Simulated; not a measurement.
# BeAu: what a guessed cell relaxes into, part 2 of 2

Aim: relax a trial structure of BeAu and see where it ends.

DFT PBE, scalar-relativistic, plane waves, PAW. The steps go on from the part before.

## (4) Full relaxation

The end of the coarse run is made exact in the group found at a tolerance of 0.06 Å and reduced to its primitive cell.

File input.yaml:

```yaml
crystal:
  lattice:
    - [2.7686088118, 0.0, 0.0]
    - [-1.3843044059, 2.3976855642, 0.0]
    - [0.0, 0.0, 4.6804623049]
  atoms:
    - { symbol: Be, position: [0.0, 0.0, 0.0] }
    - { symbol: Au, position: [0.0, 0.0, 0.5] }
basis:
  ecutwfc: 420
kpoints:
  mp_grid: { grid: [24, 24, 12] }
hamiltonian:
  xc: pbe
scf:
  occupations: { method: gaussian, width: 0.1 }
output:
  forces: true
  stress: true
  eigenvalues: true
relax:
  adjacent_minimum: "off"
  f_tol: 0.01
  max_steps: 80
  cell: { stress_tol: 0.05 }
```

Launch:

```bash
> dft run input.yaml --threads 1 --pin off --max-ram 2560MiB --backend cpu --events-out ev --progress --plain --runs-dir out
```

Log, cut to the lines that bear on the results:

```text
Warning: RAYON_NUM_THREADS=1 ignored (pool sized by the plan → 1); use --threads N
[...]
Pseudopotentials: kind: paw
Pseudopotential: Be, paw, valence charge 2, recommended cutoff 420 eV (normal), Be.paw
Pseudopotential: Au, paw, valence charge 19, recommended cutoff 420 eV (normal), Au.paw
Functional definition: PBE
[...]
Crystal: 2 atoms, lattice volume = 31.070 Å³
Basis set: ecut = 420 eV, 603 PW (Γ), exchange–correlation on 40×40×64 points (8 copies of the dense FFT grid, shifted against one another)
Bands: 15, of which v1, the nominal top of the filled ones, is band 11 counted from 1 (10 counted from 0)
Symmetry: 24 space group operations
Space group: P6/mmm (ITA 191), of the structure as read, at distance tolerance 3.1e-5 Å
k-points: 427 of 6912
[...]
SCF iter   1: F=—  HF=-13241.061631 eV  |F-HF|=—  |Δ(HF+E_count)|=         —  Δρ=3.81e-3  dr2=3.73e-3  ethr=1.77e-3  ⟨swp⟩=5.1  Hψ=33509  notcnv=0
[...]
  atom   2  Au    -0.00000000    -0.00000000     0.00000000
[...]
--- Stress (GPa, compression-positive) ---
        0.000847      -0.000000       0.000000
       -0.000000       0.000847       0.000000
        0.000000       0.000000       0.002571
  P = ⅓ Tr σ = 0.0014 GPa (0.014 kbar)
--- Band table (eV; the first three rows and the last of 427) ---
  k-point 0: bands = ["-93.0260", "-44.5752", "-44.2836", "-44.2836", "3.6141", "5.8262", "8.1072", "8.1072", "9.8255", "9.8255", "10.6889", "13.7317", "23.4765", "23.4765", "25.8134"]
[...]
--- Relaxed structure (4 steps of the walk, 4 accepted, 1 SCFs on fresh bases) ---
  F+E_penalty+E_count = -13241.06102944 eV   max|allowed force component| = 6.590e-32 eV/Å   (the final SCF, on the basis selected at the relaxed cell)
  cell:  # Å, volume = 31.1421 Å³
    - [2.7684653198841795, 0.0, 0.0]
    - [-1.3842326599420898, 2.3975612965159114, 0.0]
    - [0.0, 0.0, 4.691790175738174]
  atoms:
    - { symbol: Be, position: [-3.7425590454804974e-35, -3.006940856946219e-37, 0.0] }
    - { symbol: Au, position: [3.7425590454804974e-35, 3.006940856946219e-37, 0.5] }
```

Run time: 40 s. Hardware: 1 thread of Arm Neoverse V2, shared host; peak memory 0.47 GiB.

Relaxation path:

```csv
step,E - E(step 1) (eV/cell),largest force component (eV/Å),pressure (GPa),volume (Å³)
1,0.0000,0.0000,0.27,31.07
2,-0.0001,0.0000,-0.12,31.17
3,-0.0001,0.0000,-0.02,31.15
4,-0.0001,0.0000,0.00,31.14
5,-0.0001,0.0000,0.00,31.14
```

Step 1 is the start. Step 5 repeats the geometry before it on a plane-wave basis chosen anew for that cell, so its energy need not be comparable with the rows above.

|  | before | after | change |
| --- | --- | --- | --- |
| a (Å) | 2.769 | 2.768 | 0.0 % |
| b (Å) | 2.769 | 2.768 | 0.0 % |
| c (Å) | 4.680 | 4.692 | +0.2 % |
| volume (Å³/atom) | 15.54 | 15.57 | +0.2 % |
| shortest distance (Å) | 2.340 | 2.346 | +0.2 % |
| space group (0.01 Å) | P6/mmm | P6/mmm | same |

Forces and stress were held to the start's 24 operations: a distortion of lower symmetry was not tested.

## (5) The same system, input altered

File input.yaml:

```yaml
crystal:
  lattice:
    - [2.7684653199, 0.0, 0.0]
    - [-1.3842326599, 2.3975612965, 0.0]
    - [0.0, 0.0, 4.6917901757]
  atoms:
    - { symbol: Be, position: [0.0, 0.0, 0.0] }
    - { symbol: Au, position: [0.0, 0.0, 0.5] }
basis:
  ecutwfc: 420
kpoints:
  mp_grid: { grid: [24, 24, 12] }
hamiltonian:
  xc: pbe
scf:
  occupations: { method: gaussian, width: 0.1 }
  max_iter: 80
output:
  forces: true
  eigenvalues: true
  stress: true
total_charge: 6
```

Launch:

```bash
> dft run input.yaml --threads 1 --pin off --max-ram 2560MiB --backend cpu --events-out ev --progress --plain --runs-dir out
```

Log, cut to the lines that bear on the results:

```text
Warning: RAYON_NUM_THREADS=1 ignored (pool sized by the plan → 1); use --threads N
[...]
Pseudopotentials: kind: paw
Pseudopotential: Be, paw, valence charge 2, recommended cutoff 420 eV (normal), Be.paw
Pseudopotential: Au, paw, valence charge 19, recommended cutoff 420 eV (normal), Au.paw
Functional definition: PBE
[...]
Crystal: 2 atoms, lattice volume = 31.142 Å³
Basis set: ecut = 420 eV, 603 PW (Γ), exchange–correlation on 40×40×64 points (8 copies of the dense FFT grid, shifted against one another)
Bands: 12, of which v1, the nominal top of the filled ones, is band 8 counted from 1 (7 counted from 0)
Symmetry: 24 space group operations
Space group: P6/mmm (ITA 191), of the structure as read, at distance tolerance 3.1e-5 Å
k-points: 427 of 6912
[...]
SCF iter   1: F=—  HF=-13378.941616 eV  |F-HF|=—  |Δ(HF+E_count)|=         —  Δρ=6.81e-1  dr2=1.41e2  ethr=1.77e-3  ⟨swp⟩=9.6  Hψ=51205  notcnv=0
[...]
SCF iter  10: F=-13294.088662 eV  HF=-13294.088662 eV  |F-HF|=4.09e-9  |Δ(HF+E_count)|=   1.91e-7  Δρ=4.81e-6  dr2=6.07e-9  ethr=6.67e-10  ⟨swp⟩=9.3  Hψ=39053  notcnv=0
[...]
SCF converged after 10 iterations
Free energy (F): -13294.088662 eV
[...]
E sigma→0 (E₀):  -13294.071109 eV
Entropy (-TS):   -0.035107 eV (-17.553 meV/atom)
Fermi energy:    1.579058 eV
[...]
--- Forces (eV/Å), atoms counted from 1 ---
  atom   1  Be    -0.00000000    -0.00000000     0.00000000
  atom   2  Au     0.00000000    -0.00000000     0.00000000
[...]
--- Stress (GPa, compression-positive) ---
       33.900158       0.000000      -0.000000
        0.000000      33.900158       0.000000
       -0.000000       0.000000      65.688173
  P = ⅓ Tr σ = 44.4962 GPa (444.962 kbar)
--- Band table (eV; the first three rows and the last of 427) ---
  k-point 0: bands = ["-103.6703", "-54.7339", "-54.7056", "-54.7056", "-0.8263", "0.3095", "0.3095", "1.9390", "1.9390", "4.3722", "14.5824", "20.3952"]
[...]
```

It took 12 s on 1 thread of Arm Neoverse V2, shared host; peak memory 0.41 GiB.

## (6) Can this result be trusted?

The run converged and reported no error. It gives a pressure of 44 GPa, far from the sound run.

The suspect setting: total_charge is 6. The net charge is not the one intended, so the run treats another number of electrons.

The way back: delete total_charge (the default then holds).

| run | ending | energy change | pressure (GPa) | gap (eV) | force (eV/Å) | cycles | time |
| --- | --- | --- | --- | --- | --- | --- | --- |
| step 4 | converged | - | 0.0 | 0.00 | 0.00 | - | 40 s |
| altered | converged | not comparable | 44.5 | 0.00 | 0.00 | 10 | 12 s |

Total energies don't compare across a change of charge; the pressure goes from 0.0 to 44.5 GPa. A charged periodic cell is neutralised by a uniform background, so its energy and pressure also depend on the cell's size.

## (7) Summary of results

This closing draws on all 2 parts. Changes of volume or cell count from the first structure of part 1.

```
                              quantity                                                                       value
symmetry at the end (tolerance 0.05 Å)                                                space group P6/mmm (No. 191)
                     conventional cell  a = 2.768 Å, b = 2.768 Å, c = 4.692 Å, α = 90.00°, β = 90.00°, γ = 120.00°
                                volume                                                               15.57 Å³/atom
              energy over the elements                                                               +0.52 eV/atom
                       gap on the mesh                                                                none (metal)
```

What this shows: The space group P6/mmm (No. 191) is kept, and the volume per atom grows by 8.7 % from the first guess. The formation energy is positive, so the separate elements lie lower. No finished test with a distortion of lower symmetry is shown, so the end may be a saddle point. The runs treat Au without spin-orbit coupling.
